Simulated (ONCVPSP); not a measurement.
# Probing ONCVPSP with odd inputs (Pb, ONCV), part 2 of 2

Aim: generate and test a potential, then make single odd or senseless changes to its input and see how the program answers each.

ONCVPSP 4.0.1; LDA (Perdew-Zunger), scalar-relativistic. Earlier steps stand in the parts before.

## Step 4: Scattering by logarithmic derivatives

Taken from the files of the generation run. The phase is arctan(r·R′/R) of the radial function R, unwrapped, with energies in Ha. A pole is an energy at which the radial function vanishes at the test radius. The pseudo phase is shifted by a multiple of π to meet the all-electron one at the reference energy. Levels narrower than the energy grid can be missing from the poles. The last column is the largest difference on the grid between −0.5 and +0.5 Ha.

| channel | radius (bohr) | reference (Ha) | poles AE | poles PS | window around the reference with phases within 0.05 rad (Ha) | largest difference near zero (rad) |
| --- | --- | --- | --- | --- | --- | --- |
| s | 1.57 | -0.49 | -5.14 | -5.14 | the whole range | 0.000 |
| p | 1.32 | -0.16 | -1.62 | -1.62 | the whole range | 0.000 |
| d | 1.77 | -0.84 | -0.14 | -0.14 | the whole range | 0.000 |

Phases (rad) along the scan:

| E (Ha) | s AE | s PS | d AE | d PS |
| --- | --- | --- | --- | --- |
| -6.96 | 1.252 | 1.252 | 1.382 | 1.382 |
| -6.32 | 1.132 | 1.132 | 1.369 | 1.369 |
| -5.68 | -0.214 | -0.214 | 1.353 | 1.353 |
| -5.04 | -1.615 | -1.615 | 1.333 | 1.333 |
| -4.40 | -1.749 | -1.749 | 1.306 | 1.306 |
| -3.76 | -1.821 | -1.821 | 1.267 | 1.267 |
| -3.12 | -1.889 | -1.889 | 1.206 | 1.206 |
| -2.48 | -1.972 | -1.972 | 1.086 | 1.086 |
| -1.84 | -2.095 | -2.095 | 0.733 | 0.733 |
| -1.20 | -2.313 | -2.313 | -0.699 | -0.699 |
| -0.56 | -2.751 | -2.751 | -1.420 | -1.420 |
| 0.08 | -3.469 | -3.469 | -1.625 | -1.625 |
| 0.72 | -4.019 | -4.019 | -1.753 | -1.753 |
| 1.36 | -4.291 | -4.291 | -1.897 | -1.897 |
| 2.00 | -4.435 | -4.435 | -2.154 | -2.155 |
| 2.64 | -4.523 | -4.523 | -2.852 | -2.854 |
| 3.28 | -4.582 | -4.582 | -3.889 | -3.893 |
| 3.92 | -4.626 | -4.626 | -4.303 | -4.306 |
| 4.56 | -4.661 | -4.661 | -4.468 | -4.470 |

## Step 5: Plane-wave cutoff and ghosts

Read off the output, the cutoffs (Ha) at which the residual kinetic energy of the hardest occupied pseudo-wave falls to 1 and 0.1 mHa per electron: 48 Ha and 56 Ha.

The program's own ghost test: no bound ghost flagged; GHOST(+) flagged for s at 610.1 eV.

Cutoff (Ha) at which the first wave of each channel reaches a given error (Ha per electron):

| error | s | p | d |
| --- | --- | --- | --- |
| 1.0e-02 | 21.3 | 37.7 | 21.0 |
| 3.2e-03 | 24.7 | 43.0 | 24.0 |
| 1.0e-03 | 27.8 | 47.9 | 26.8 |
| 3.2e-04 | 30.5 | 52.2 | 29.5 |
| 1.0e-04 | 32.8 | 55.8 | 32.1 |
| 3.2e-05 | 34.9 | 59.3 | 34.3 |
| 1.0e-05 | 37.0 | 62.4 | 36.3 |

## Step 6: Changed on purpose: qcut of l = 0 set to 40.00

Contents of Pb.dat:

```
# ATOM AND REFERENCE CONFIGURATION
# atsym  z   nc   nv     iexc    psfile
  Pb 82.00   10    5        3      upf
#
#   n    l    f
    1    0    2.00
    2    0    2.00
    2    1    6.00
    3    0    2.00
    3    1    6.00
    3    2   10.00
    4    0    2.00
    4    1    6.00
    4    2   10.00
    4    3   14.00
    5    0    2.00
    5    1    6.00
    5    2   10.00
    6    0    1.00
    6    1    3.00
#
# PSEUDOPOTENTIAL AND OPTIMIZATION
# lmax
    2
#
#   l,   rc,      ep,       ncon, nbas, qcut
    0    1.55    0.00    4    7   40.00
    1    1.30    0.00    3    6   12.30
    2    1.75    0.00    4    9    9.60
#
# LOCAL POTENTIAL
# lloc, lpopt,  rc(5),   dvloc0
    4    3    1.05    4.00
#
# VANDERBILT-KLEINMAN-BYLANDER PROJECTORs
# l, nproj, debl
    0    3    3.30
    1    2    3.30
    2    2    1.20
#
# MODEL CORE CHARGE
# icmod, fcfact, rcfact
    1    0.45    0.00
#
# LOG DERIVATIVE ANALYSIS
# epsh1, epsh2, depsh
   -7.00    5.00    0.04
#
# OUTPUT GRID
# rlmax, drl
    6.00    0.01
#
# TEST CONFIGURATIONS
# ncnf
    4
# nvcnf
#   n    l    f
    5
    5    0    2.00
    5    1    6.00
    5    2   10.00
    6    0    2.00
    6    1    2.00
#
    5
    5    0    2.00
    5    1    6.00
    5    2   10.00
    6    0    2.00
    6    1    1.00
#
    5
    5    0    2.00
    5    1    6.00
    5    2   10.00
    6    0    2.00
    6    1    0.00
#
    5
    5    0    2.00
    5    1    6.00
    5    2   10.00
    6    0    0.00
    6    1    0.00
#
```

Launch:

```
$ oncvpsp.x < Pb.dat > Pb.out
```

The output, Pb.out (without the consistency checks and plot data):

```text
ONCVPSP  (Optimized Norm-Conservinng Vanderbilt PSeudopotential)
scalar-relativistic version 4.0.1

[... all-electron levels as in step 2 ...]

Begin loop to  construct optimized pseudo wave functions
and semi-local pseudopoentials for all angular momenta

   Wellstate for l =  0  n =  8
     eigenvalue =   2.8061
     asymptotic potential =   3.3061
     half-point radius =  3.3989

Calculating optimized projector #   1

 for l=   0

    Fraction of norm inside rc  0.984097
    Optimizing pswf for qcut=  40.00 a_B^-1,  ecut= 800.00 Ha
    Residual kinetic energy error= -5.99-310 Ha
 ERROR pspot:  first pseudo wave function has node,          program will stop
 ERROR pspot: try changing psp parameters for this l
```

Run time: 0.15 s. Hardware: 1 thread, shared host.

The program stops during the generation: "ERROR pspot: first pseudo wave function has node, program will stop". The reason: the optimised pseudo-wave of the first projector has a node, so the radial equation cannot be inverted for a potential.

## Step 7: Changed on purpose: rlmax set to 1 bohr

Contents of Pb.dat:

```
# ATOM AND REFERENCE CONFIGURATION
# atsym  z   nc   nv     iexc    psfile
  Pb 82.00   10    5        3      upf
#
#   n    l    f
    1    0    2.00
    2    0    2.00
    2    1    6.00
    3    0    2.00
    3    1    6.00
    3    2   10.00
    4    0    2.00
    4    1    6.00
    4    2   10.00
    4    3   14.00
    5    0    2.00
    5    1    6.00
    5    2   10.00
    6    0    1.00
    6    1    3.00
#
# PSEUDOPOTENTIAL AND OPTIMIZATION
# lmax
    2
#
#   l,   rc,      ep,       ncon, nbas, qcut
    0    1.55    0.00    4    7    9.30
    1    1.30    0.00    3    6   12.30
    2    1.75    0.00    4    9    9.60
#
# LOCAL POTENTIAL
# lloc, lpopt,  rc(5),   dvloc0
    4    3    1.05    4.00
#
# VANDERBILT-KLEINMAN-BYLANDER PROJECTORs
# l, nproj, debl
    0    3    3.30
    1    2    3.30
    2    2    1.20
#
# MODEL CORE CHARGE
# icmod, fcfact, rcfact
    1    0.45    0.00
#
# LOG DERIVATIVE ANALYSIS
# epsh1, epsh2, depsh
   -7.00    5.00    0.04
#
# OUTPUT GRID
# rlmax, drl
    1.00    0.01
#
# TEST CONFIGURATIONS
# ncnf
    4
# nvcnf
#   n    l    f
    5
    5    0    2.00
    5    1    6.00
    5    2   10.00
    6    0    2.00
    6    1    2.00
#
    5
    5    0    2.00
    5    1    6.00
    5    2   10.00
    6    0    2.00
    6    1    1.00
#
    5
    5    0    2.00
    5    1    6.00
    5    2   10.00
    6    0    2.00
    6    1    0.00
#
    5
    5    0    2.00
    5    1    6.00
    5    2   10.00
    6    0    0.00
    6    1    0.00
#
```

Launch:

```
$ oncvpsp.x < Pb.dat > Pb.out
```

The output, Pb.out (without the consistency checks and plot data):

```text
ONCVPSP  (Optimized Norm-Conservinng Vanderbilt PSeudopotential)
scalar-relativistic version 4.0.1 03/01/2019

While it is not required under the terms of the GNU GPL, it is
suggested that you cite D. R. Hamann, Phys. Rev. B 88, 085117 (2013)
in any publication utilizing these pseudopotentials.

test_data: must have rlmax>rcmax
ERROR: test_data found   1 ERROR; stopping
```

It took 0.01 s on 1 thread, shared host.

The program refuses the input: "test_data: must have rlmax>rcmax".

## Step 8: Odd change: lloc set to 0

Contents of Pb.dat:

```
# ATOM AND REFERENCE CONFIGURATION
# atsym  z   nc   nv     iexc    psfile
  Pb 82.00   10    5        3      upf
#
#   n    l    f
    1    0    2.00
    2    0    2.00
    2    1    6.00
    3    0    2.00
    3    1    6.00
    3    2   10.00
    4    0    2.00
    4    1    6.00
    4    2   10.00
    4    3   14.00
    5    0    2.00
    5    1    6.00
    5    2   10.00
    6    0    1.00
    6    1    3.00
#
# PSEUDOPOTENTIAL AND OPTIMIZATION
# lmax
    2
#
#   l,   rc,      ep,       ncon, nbas, qcut
    0    1.55    0.00    4    7    9.30
    1    1.30    0.00    3    6   12.30
    2    1.75    0.00    4    9    9.60
#
# LOCAL POTENTIAL
# lloc, lpopt,  rc(5),   dvloc0
    0    3    1.05    4.00
#
# VANDERBILT-KLEINMAN-BYLANDER PROJECTORs
# l, nproj, debl
    0    3    3.30
    1    2    3.30
    2    2    1.20
#
# MODEL CORE CHARGE
# icmod, fcfact, rcfact
    1    0.45    0.00
#
# LOG DERIVATIVE ANALYSIS
# epsh1, epsh2, depsh
   -7.00    5.00    0.04
#
# OUTPUT GRID
# rlmax, drl
    6.00    0.01
#
# TEST CONFIGURATIONS
# ncnf
    4
# nvcnf
#   n    l    f
    5
    5    0    2.00
    5    1    6.00
    5    2   10.00
    6    0    2.00
    6    1    2.00
#
    5
    5    0    2.00
    5    1    6.00
    5    2   10.00
    6    0    2.00
    6    1    1.00
#
    5
    5    0    2.00
    5    1    6.00
    5    2   10.00
    6    0    2.00
    6    1    0.00
#
    5
    5    0    2.00
    5    1    6.00
    5    2   10.00
    6    0    0.00
    6    1    0.00
#
```

Launch:

```
$ oncvpsp.x < Pb.dat > Pb.out
```

Output in Pb.out (without the consistency checks and plot data):

```text
ONCVPSP  (Optimized Norm-Conservinng Vanderbilt PSeudopotential)
scalar-relativistic version 4.0.1 03/01/2019

While it is not required under the terms of the GNU GPL, it is
suggested that you cite D. R. Hamann, Phys. Rev. B 88, 085117 (2013)
in any publication utilizing these pseudopotentials.

test_data: rc < rc(lloc) for l = 1.  Not allowed.
ERROR: test_data found   1 ERROR; stopping
```

Wall time 0.01 s (1 thread, shared host).

The program refuses the input: "test_data: rc < rc(lloc) for l = 1. Not allowed.". The reason: the input breaks a rule of the program: no channel may have a smaller radius than the local channel.

## Step 9: How each run ended

The summary covers parts 1 to 2.

The unchanged input:

| quantity | value |
| --- | --- |
| cutoffs for 1 and 0.1 mHa per electron, occupied waves | 48 Ha and 56 Ha |
| bound ghosts | none found |
| GHOST(+) flags | s at 610 eV |
| largest test error (AE − PS) | -42 meV, for 5s2 5p6 5d10 6s0 6p0 |
| largest phase difference near zero energy, channels read | 0.000 rad |
| rms error of d²Exc/dn², without and with the model core | 6.10 and 0.98 mHa |

| odd change | end |
| --- | --- |
| qcut of l = 0 set to 40.00 | stopped |
| rlmax set to 1 bohr | refused |
| lloc set to 0 | refused |

The unchanged input by itself. By total energies transferability is fair: the largest error is 42 meV on 87.8 eV, for 5s2 5p6 5d10 6s0 6p0. That test lies far up in energy; among those under 40 eV, nearer to bonding, the largest error is 8.9 meV. By its cutoff, 48 Ha for the looser tolerance, it is hard. At the looser tolerance the 5p wave is the slowest; 6p needs 40 Ha. It is free of bound ghosts as far as tested. Near zero energy the phases of the channels with partial waves agree within 0.001 rad.

The program stopped on every changed input, at reading or during the generation.
